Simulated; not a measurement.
# Zr2O: further runs on a relaxed guess, part 3 of 4

This session takes a relaxed cell of Zr2O and sets out to see whether it has a gap, which orbitals make up the states near it and how charge is shared, tighten the relaxation, test it by its phonons and get its elastic tensor.

DFT PBE, scalar-relativistic, plane waves, PAW. The steps go on from the part before.

### Step 6. Phonons on a q mesh

Contents of input.yaml:

```yaml
crystal:
  lattice:
    - [3.1850681977, 0.0, 0.0]
    - [0.0, 3.1850681977, 0.0]
    - [0.0, 0.0, 4.707327286]
  atoms:
    - { symbol: Zr, position: [0.0, 0.0, 0.5] }
    - { symbol: Zr, position: [0.5, 0.5, 0.0] }
    - { symbol: O, position: [0.0, 0.0, 0.0] }
basis:
  ecutwfc: 420
kpoints:
  mp_grid: { grid: [14, 14, 10] }
hamiltonian:
  xc: pbe
scf:
  occupations: { method: fermi_dirac, width: 0.15 }
output:
  eigenvalues: true
phonons:
  method: dfpt
  eigenvectors: true
  qmesh: [2, 2, 2]
  temperatures: { t_max: 1000, t_step: 100 }
  qpath:
    path:
      - [[0.0, 0.0, 0.0], [0.0, 0.5, 0.0], [0.5, 0.5, 0.0], [0.0, 0.0, 0.0], [0.0, 0.0, 0.5], [0.0, 0.5, 0.5], [0.5, 0.5, 0.5], [0.0, 0.0, 0.5]]
      - [[0.0, 0.5, 0.0], [0.0, 0.5, 0.5]]
      - [[0.5, 0.5, 0.0], [0.5, 0.5, 0.5]]
    npoints: 8
```

Command:

```bash
> dft run input.yaml --threads 1 --pin off --max-ram 2560MiB --backend cpu --events-out ev --progress --plain --runs-dir out
```

Log:

```text
Warning: RAYON_NUM_THREADS=1 ignored (pool sized by the plan → 1); use --threads N
band count auto-derived: 20 (N_el = 30.0; filled up to band 15; 19 by the electrons, moments and atoms)
Engine: dft, x86_64-unknown-linux-gnu
Pseudopotentials: kind: paw
Pseudopotential: Zr, paw, valence charge 12, recommended cutoff 420 eV (normal), Zr.paw
Pseudopotential: O, paw, valence charge 6, recommended cutoff 420 eV (normal), O.paw
Functional definition: PBE
  parameter kappa = 0.804
  parameter beta = 0.06672455060314922
  exchange = pbe_x(kappa = kappa, mu = beta*pi^2/3)
  correlation = pbe_c(beta = beta)
Crystal: 3 atoms, lattice volume = 47.754 Å³
Basis set: ecut = 420 eV, 935 PW (Γ), exchange–correlation on 48×48×64 points (8 copies of the dense FFT grid, shifted against one another)
Bands: 20, of which v1, the nominal top of the filled ones, is band 15 counted from 1 (14 counted from 0)
Symmetry: 16 space group operations
k-points: 216 of 1960
Non-local potential: Zr, projectors of the file, l = 0: 3, l = 1: 2, l = 2: 2, l = 3: 2
Non-local potential: O, projectors of the file, l = 0: 2, l = 1: 2, l = 2: 1
PAW form: soft (Blöchl's): semilocal exchange-correlation on the pseudo side does not see the compensation charge
PAW one-centre angular grid: Zr, 590 points (default); XC on 64 Gauss nodes
PAW one-centre angular grid: O, 110 points (default); XC on 64 Gauss nodes
Initial density: superposition of atomic densities (neutral atoms: chi_scale 0, normalization atom), corrected by the library's trained network
Initial wavefunctions: pseudopotential atomic-orbital guess
Functional: x = pbe(κ = 0.804, μ = 0.2195149727645171), c = pbe(β = 0.06672455060314922)
SCF iter   1: F=—  HF=-8938.008931 eV  |F-HF|=—  |Δ(HF+E_count)|=         —  Δρ=8.38e-3  dr2=4.15e-2  ethr=1.77e-3  ⟨swp⟩=4.9  Hψ=16824  notcnv=0
preconditioner: auto → Kerker (q_TF=auto, 2.525 Å⁻¹)  [metal: Δε(μ)=0.032 eV  Ē_g=6.450 eV  σ=0.150 eV  W_gap=0.05  n_scr=14 (ndim 8)  ℏωp=18.6 eV  f_vac=0.000  D(μ)=1.57/eV (n_scr^D=14)]
SCF iter   2: F=—  HF=-8938.001850 eV  |F-HF|=—  |Δ(HF+E_count)|=   7.08e-3  Δρ=4.21e-3  dr2=6.69e-3  ethr=1.38e-4  ⟨swp⟩=1.1  Hψ=6068  notcnv=0
SCF iter   3: F=—  HF=-8938.000926 eV  |F-HF|=—  |Δ(HF+E_count)|=   9.24e-4  Δρ=1.59e-3  dr2=1.05e-3  ethr=2.23e-5  ⟨swp⟩=2.2  Hψ=7467  notcnv=0
SCF iter   4: F=—  HF=-8938.000811 eV  |F-HF|=—  |Δ(HF+E_count)|=   1.15e-4  Δρ=6.79e-4  dr2=1.78e-4  ethr=3.50e-6  ⟨swp⟩=2.1  Hψ=5374  notcnv=0
SCF iter   5: F=—  HF=-8938.000784 eV  |F-HF|=—  |Δ(HF+E_count)|=   2.64e-5  Δρ=1.79e-4  dr2=1.08e-5  ethr=5.93e-7  ⟨swp⟩=2.0  Hψ=5214  notcnv=0
SCF iter   6: F=—  HF=-8938.000784 eV  |F-HF|=—  |Δ(HF+E_count)|=   3.84e-7  Δρ=2.37e-5  dr2=2.68e-7  ethr=3.60e-8  ⟨swp⟩=2.0  Hψ=4801  notcnv=0
SCF iter   7: F=—  HF=-8938.000785 eV  |F-HF|=—  |Δ(HF+E_count)|=   4.79e-7  Δρ=5.17e-6  dr2=2.10e-8  ethr=8.94e-10  ⟨swp⟩=2.0  Hψ=5084  notcnv=0
SCF iter   8: F=—  HF=-8938.000785 eV  |F-HF|=—  |Δ(HF+E_count)|=   3.68e-9  Δρ=1.36e-6  dr2=1.09e-9  ethr=7.00e-11  ⟨swp⟩=2.0  Hψ=4974  notcnv=0
SCF iter   9: F=—  HF=-8938.000785 eV  |F-HF|=—  |Δ(HF+E_count)|=  1.06e-10  Δρ=2.44e-7  dr2=3.49e-11  ethr=3.63e-12  ⟨swp⟩=2.3  Hψ=5824  notcnv=0
SCF iter  10: F=-8938.000785 eV  HF=-8938.000785 eV  |F-HF|=1.82e-12  |Δ(HF+E_count)|=  1.82e-12  Δρ=4.63e-8  dr2=1.03e-12  ethr=1.00e-12  ⟨swp⟩=5.1  Hψ=16952  notcnv=0
the search or the solves at the SCF's close seem to have found levels that the self-consistency loop had missed (the run counts 1). By its estimate they hold 3.15e-12 electrons. The energies and the density leave them out; if the run goes on with those levels, later outputs use occupations computed again with them
SCF 1 converged in 10 iterations: F = -8938.000785 eV  dr2 = 1.03e-12
Initial density: read from a saved state, or passed on in memory by an earlier SCF of this step, an earlier step, the calling program or the single point that the run made first
iter 1 solved again at ethr=7.76e-8 eV; its pass at ethr=3.10e-3 eV (dr2=2.33e-5 eV) is discarded
SCF iter   1: F=—  HF=-8938.000786 eV  |F-HF|=—  |Δ(HF+E_count)|=         —  Δρ=6.69e-7  dr2=1.08e-10  ethr=7.76e-8  ⟨swp⟩=3.2  Hψ=28868  notcnv=0
eigensolver tolerance schedule: the retry pair's looser diagonalisation over-reported the residual by 215974.63 of it (diagonalisation noise at an unbounded share of the residual, at the tolerance the schedule requests for it); recorded, not acted on — ethr = c·dr2/N_el stays at c = 1.0e-1
preconditioner: auto → Kerker (q_TF=auto, 2.525 Å⁻¹)  [metal: Δε(μ)=0.027 eV  Ē_g=6.426 eV  σ=0.150 eV  W_gap=0.04  n_scr=14 (ndim 8)  ℏωp=18.6 eV  f_vac=0.000  D(μ)=1.57/eV (n_scr^D=14)]
SCF iter   2: F=—  HF=-8938.000785 eV  |F-HF|=—  |Δ(HF+E_count)|=   1.15e-6  Δρ=3.29e-7  dr2=2.66e-11  ethr=1.00e-12  ⟨swp⟩=3.0  Hψ=10592  notcnv=0
SCF iter   3: F=—  HF=-8938.000785 eV  |F-HF|=—  |Δ(HF+E_count)|=  1.82e-12  Δρ=2.18e-7  dr2=1.18e-11  ethr=1.00e-12  ⟨swp⟩=3.1  Hψ=10953  notcnv=0
SCF iter   4: F=-8938.000785 eV  HF=-8938.000785 eV  |F-HF|=1.82e-12  |Δ(HF+E_count)|=  3.64e-12  Δρ=1.35e-7  dr2=4.47e-12  ethr=1.00e-12  ⟨swp⟩=2.0  Hψ=8414  notcnv=0
SCF 2 converged in 4 iterations: F = -8938.000785 eV  dr2 = 4.47e-12
phonons: the bands overlap, so this run is a metal and interpolates without the dipole-dipole term. If the crystal is really an insulator or semiconductor, its LO-TO splitting is missing
NSCF: frozen V_eff on 216 k-points
NSCF: frozen V_eff on 384 k-points
DFPT response loops at q = (0, 0, 0) (fractional): preconditioner auto → Kerker (q_TF=auto, 2.525 Å⁻¹) (partly filled bands, converged f_vac=0.000); β = 1.00, the filter's whole step (`scf.mixing.beta` (0.50) is not read by the response loops under this deck's `scf.mixing.preconditioner`; to damp them name `kerker` or `kerker_dos`, under which they read `scf.mixing.beta`, and type it under 1.00, their step now; both keys bind the ground state too); Broyden in place of MSR1
NSCF: frozen V_eff on 768 k-points
DFPT response loops at q = (0, 0, -0.5) (fractional): mixed as the last ones told, above
NSCF: frozen V_eff on 768 k-points
DFPT response loops at q = (0, -0.5, 0) (fractional): mixed as the last ones told, above
NSCF: frozen V_eff on 768 k-points
DFPT response loops at q = (0, -0.5, -0.5) (fractional): mixed as the last ones told, above
NSCF: frozen V_eff on 768 k-points
DFPT response loops at q = (-0.5, -0.5, 0) (fractional): mixed as the last ones told, above
NSCF: frozen V_eff on 768 k-points
DFPT response loops at q = (-0.5, -0.5, -0.5) (fractional): mixed as the last ones told, above
SCF converged after 10 iterations
Free energy (F): -8938.000785 eV
Harris-Foulkes:  -8938.000785 eV  (|F-HF|=1.82e-12)
Internal energy: -8937.879866 eV  (E = F + TS)
E sigma→0 (E₀):  -8937.940325 eV
Entropy (-TS):   -0.120918 eV (-40.306 meV/atom)
Fermi energy:    15.635811 eV
--- Per-component energies (eV) ---
  E_band       = -142.409170
  E_kinetic    = 845.348220
  E_local      = -1496.071133  (includes V_loc(G=0)·N_el)
  E_nonlocal   = 207.346300
  E_hartree    = 487.832561
  E_xc         = -398.894239
  E_vxc        = -478.567799  (∫ρ·V_xc dr)
  E_paw        = -6065.956169  (= ΣΔE_a)
  E_vpaw       = -196.132375  (= ΣTr[D̂ρ^β])
  E_aug_tail   = 0.002506  (compensation charges beyond the density's cutoff)
  E_ewald      = -2517.487913
  E_smearing   = -0.120918  (= −TS)
  E_closure    = -0.000000  (closes the sum)
  Σ components = -8938.000785   (vs F -8938.000785, Δ=0.00e0)
--- Band table (eV; the first three rows and the last of 216) ---
  k-point 0: bands = ["-33.6570", "-33.1385", "-11.9095", "-11.6290", "-11.6290", "-11.0262", "-10.8352", "-10.8352", "-5.4163", "9.7020", "10.2296", "10.2296", "11.0312", "12.7889", "15.7803", "16.1477", "16.1477", "17.5550", "18.0879", "18.1354"]
  k-point 1: bands = ["-33.6558", "-33.1398", "-11.8945", "-11.6265", "-11.6265", "-11.0574", "-10.8379", "-10.8379", "-5.3776", "9.5234", "10.2159", "10.2159", "11.1642", "12.8311", "15.6845", "16.2353", "16.2353", "17.4897", "18.0690", "18.1553"]
  k-point 2: bands = ["-33.6526", "-33.1431", "-11.8494", "-11.6200", "-11.6200", "-11.1438", "-10.8452", "-10.8452", "-5.2763", "9.1251", "10.1814", "10.1814", "11.4799", "12.9532", "15.4282", "16.4866", "16.4866", "17.1215", "18.0682", "18.2103"]
  k-point 215: bands = ["-33.5233", "-33.0524", "-12.1520", "-12.1520", "-11.4337", "-11.3956", "-11.3378", "-11.3378", "-4.9705", "8.7656", "9.4811", "9.4811", "13.8361", "14.5408", "14.5408", "16.3454", "16.3454", "17.4816", "19.2789", "20.5453"]
--- Phonons (Γ-DFPT): 6 representative perturbations + reference (Σ response iterations 18) ---
  ASR residual: 8.811e-4 → 0.000e0 eV/Å²; symmetrization residual: 3.425e-6 eV/Å²
  ASR residual per site (eV/Å²): 8.81e-4 8.38e-4 2.14e-4
  Γ frequencies (cm⁻¹): 0.00 0.00 0.00 155.19 172.78 172.78 330.43 461.65 461.65
--- Phonons (arbitrary-q DFPT): 6 irreducible q on the 2×2×2 mesh ---
  q = [0.0000, 0.0000, 0.0000] (star 1, of the zone-centre solve; hermiticity 5.80e-7, symmetrization 5.55e-14): -0.00 -0.00 0.00 155.19 172.78 172.78 330.43 461.65 461.65
  q = [0.0000, 0.0000, -0.5000] (star 1, 6 solved perturbations in 1800 linear systems a pass and spin channel, the states on 384 of 1960 k-point pairs; hermiticity 2.82e-7, symmetrization 2.10e-8): 103.80 103.80 119.58 119.58 139.18 169.88 349.39 452.66 452.66
  q = [0.0000, -0.5000, 0.0000] (star 2, 9 solved perturbations on 384 of 1960 k-point pairs; hermiticity 2.89e-7, symmetrization 1.03e-14): 113.26 140.88 157.40 157.54 177.70 198.70 339.36 432.82 490.16
  q = [0.0000, -0.5000, -0.5000] (star 2, 9 solved perturbations on 384 of 1960 k-point pairs; hermiticity 2.17e-7, symmetrization 3.43e-8): 115.55 116.56 148.23 163.47 181.68 234.59 360.20 432.04 481.16
  q = [-0.5000, -0.5000, 0.0000] (star 1, 6 solved perturbations in 1800 linear systems a pass and spin channel, the states on 384 of 1960 k-point pairs; hermiticity 5.14e-7, symmetrization 1.28e-13): 115.50 115.50 170.42 179.60 179.60 193.77 368.95 425.05 425.05
  q = [-0.5000, -0.5000, -0.5000] (star 1, 6 solved perturbations in 1800 linear systems a pass and spin channel, the states on 384 of 1960 k-point pairs; hermiticity 7.67e-8, symmetrization 2.48e-8): 142.59 142.59 153.77 178.64 178.64 194.58 388.01 428.36 428.36
  sum rule: each row above includes the acoustic sum rule's correction from the zone centre's row sums; it moved no ω² by more than (1.91 cm⁻¹)²
  mesh force constants: q→R imaginary residual 3.84e-41; ASR residual 8.811e-4 → 0.000e0 eV/Å²; symmetrization residual 4.441e-15 eV/Å²
  interpolated dispersion: 75 rows × 9 modes
  density of states and harmonic sums: on the 20×20×14 q-mesh, interpolated from the force constants of a 2×2×2 supercell (no non-analytic term)
  largest difference from the sums on the solved wave vectors: F 6.64e-2 eV, S 9.87e-5 and C_V 3.23e-5 eV/K
  zero-point energy: 0.134171 eV/cell   skipped modes (ω ≤ 0): 3   left out of the sums: 5.95e-5 of the cell's modes: C_V's classical limit lies that fraction below 3 k_B per atom; for a crystal, a wire or a layer, F and S can be off by more, and a phonons.interpolated_qmesh denser along its periods is the remedy for the sampling
```

Wall time 13 min (1 thread of Intel Xeon Platinum 8488C (Sapphire Rapids), shared host); peak memory 1.3 GiB.

Frequencies at the path's corners, from the force constants of the 2×2×2 mesh (cm⁻¹):

```
point                          frequencies
    X  113 141 157 158 178 199 339 433 490
    M  116 116 170 180 180 194 369 425 425
    Z  104 104 120 120 139 170 349 453 453
    R  116 117 148 164 182 235 360 432 481
    A  143 143 154 179 179 195 388 428 428
```

Phonon density of states in bins of 20 cm⁻¹:

bin centre (cm⁻¹), share of modes (%) and a bar:
```
       10        0.0 
       30        0.2 
       50        0.5 #
       70        1.1 ##
       90        2.4 ####
      110        6.9 ############
      130       10.6 ##################
      150       17.5 ##############################
      170       16.9 #############################
      190        5.8 ##########
      210        4.1 #######
      230        0.8 #
      250        0.0 
      270        0.0 
      290        0.0 
      310        0.0 
      330        1.6 ###
      350        6.2 ###########
      370        3.0 #####
      390        0.3 #
      410        0.0 
      430        8.5 ###############
      450        6.5 ###########
      470        6.4 ###########
      490        0.9 ##
```

Harmonic thermodynamics from phthermo.tsv, per atom:

| T (K) | F_vib (meV) | S (k_B) | C_V (k_B) |
| --- | --- | --- | --- |
| 0 | 44.7 | 0.00 | 0.00 |
| 100 | 42.3 | 0.88 | 1.46 |
| 200 | 28.8 | 2.20 | 2.30 |
| 300 | 5.3 | 3.20 | 2.63 |
| 400 | -25.8 | 3.98 | 2.78 |
| 500 | -62.9 | 4.61 | 2.85 |
| 600 | -105.0 | 5.14 | 2.90 |
| 700 | -151.2 | 5.58 | 2.92 |
| 800 | -201.0 | 5.98 | 2.94 |
| 900 | -254.1 | 6.32 | 2.95 |
| 1000 | -309.9 | 6.63 | 2.96 |

[end of part 3 of 4]
